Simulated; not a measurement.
# Sc2GaN: one candidate of a structure search, part 4 of 4

Aim: relax a trial structure of Sc2GaN and see where it ends.

DFT PBE, scalar-relativistic, plane waves, PAW. The steps go on from the part before.

**7. Changing settings: occupations.method methfessel_paxton, occupations.width 0.001, preconditioner none, eigensolver.kind davidson**

The input, input.yaml:

```yaml
crystal:
  lattice:
    - [2.8566622936, -3.7527985595, 0.0]
    - [2.8566622936, 3.7527985595, 0.0]
    - [0.0, 0.0, 3.9482162653]
  atoms:
    - { symbol: Sc, position: [0.7281458676, 0.2718541324, 0.5] }
    - { symbol: Sc, position: [0.2718541324, 0.7281458676, 0.5] }
    - { symbol: Ga, position: [0.0, 0.0, 0.0] }
    - { symbol: "N", position: [0.0, 0.0, 0.5] }
basis:
  ecutwfc: 420
kpoints:
  mp_grid: { grid: [10, 10, 12] }
hamiltonian:
  xc: pbe
scf:
  occupations: { method: methfessel_paxton, width: 0.001 }
  mixing: { preconditioner: none }
  eigensolver: { kind: davidson }
output:
  forces: true
  eigenvalues: true
  stress: true
```

Started as:

```sh
> dft run input.yaml --threads 1 --pin off --max-ram 2560MiB --backend cpu --events-out ev --progress --plain --runs-dir out
```

Output, cut to the lines that bear on the results:

```text
Warning: RAYON_NUM_THREADS=1 ignored (pool sized by the plan → 1); use --threads N
[...]
Pseudopotentials: kind: paw
Pseudopotential: Sc, paw, valence charge 11, recommended cutoff 420 eV (normal), Sc.paw
Pseudopotential: Ga, paw, valence charge 13, recommended cutoff 420 eV (normal), Ga.paw
Pseudopotential: N, paw, valence charge 5, recommended cutoff 420 eV (normal), N.paw
Functional definition: PBE
[...]
Crystal: 4 atoms, lattice volume = 84.654 Å³
[...]
  atom   1  Sc     0.00000000     0.00333883     0.00000000
  atom   2  Sc     0.00000000    -0.00333883     0.00000000
  atom   3  Ga     0.00000000     0.00000000     0.00000000
  atom   4  N     -0.00000000     0.00000000     0.00000000
[...]
--- Stress (GPa, compression-positive) ---
       -0.114227       0.000000       0.000000
        0.000000       0.024219       0.000000
        0.000000       0.000000       0.004053
  P = ⅓ Tr σ = -0.0287 GPa (-0.287 kbar)
--- Band table (eV; the first three rows and the last of 217) ---
[... band rows left out ...]
[...]
```

Run time: 90 s. Hardware: 1 thread of Intel Xeon at 2.50GHz (Skylake/Cascade Lake), shared host; peak memory 0.55 GiB.

```
    run     ending        energy change  pressure (GPa)  gap (eV)  force (eV/Å)  cycles     time
 step 6  converged                    0             0.0      0.00          0.00       -  7.4 min
variant  converged  +0.2 meV/atom (σ→0)             0.0      0.00          0.00       8     90 s
```

Changing the smearing, mixing and solver hardly moves the energy: +0.2 meV/atom.

**8. Summary of results**

What follows sums up all 4 parts. Changes of volume or cell count from the first structure of part 1.

| quantity | value |
| --- | --- |
| symmetry at the end (tolerance 0.05 Å) | space group Cmmm (No. 65) |
| conventional cell | a = 5.713 Å, b = 7.506 Å, c = 3.948 Å, α = 90.00°, β = 90.00°, γ = 90.00° |
| volume | 21.16 Å³/atom |
| energy over the elements (uncorrected; H, N, O, F and Cl as molecules) | +0.15 eV/atom |
| gap on the mesh | none (metal) |

In words: The space group Cmmm (No. 65) is kept, and the volume per atom shrinks by 20.8 % from the first guess. The formation energy is positive, so the separate elements lie lower. No finished test with a distortion of lower symmetry is shown, so the end may be a saddle point. Other magnetic orders were not searched.
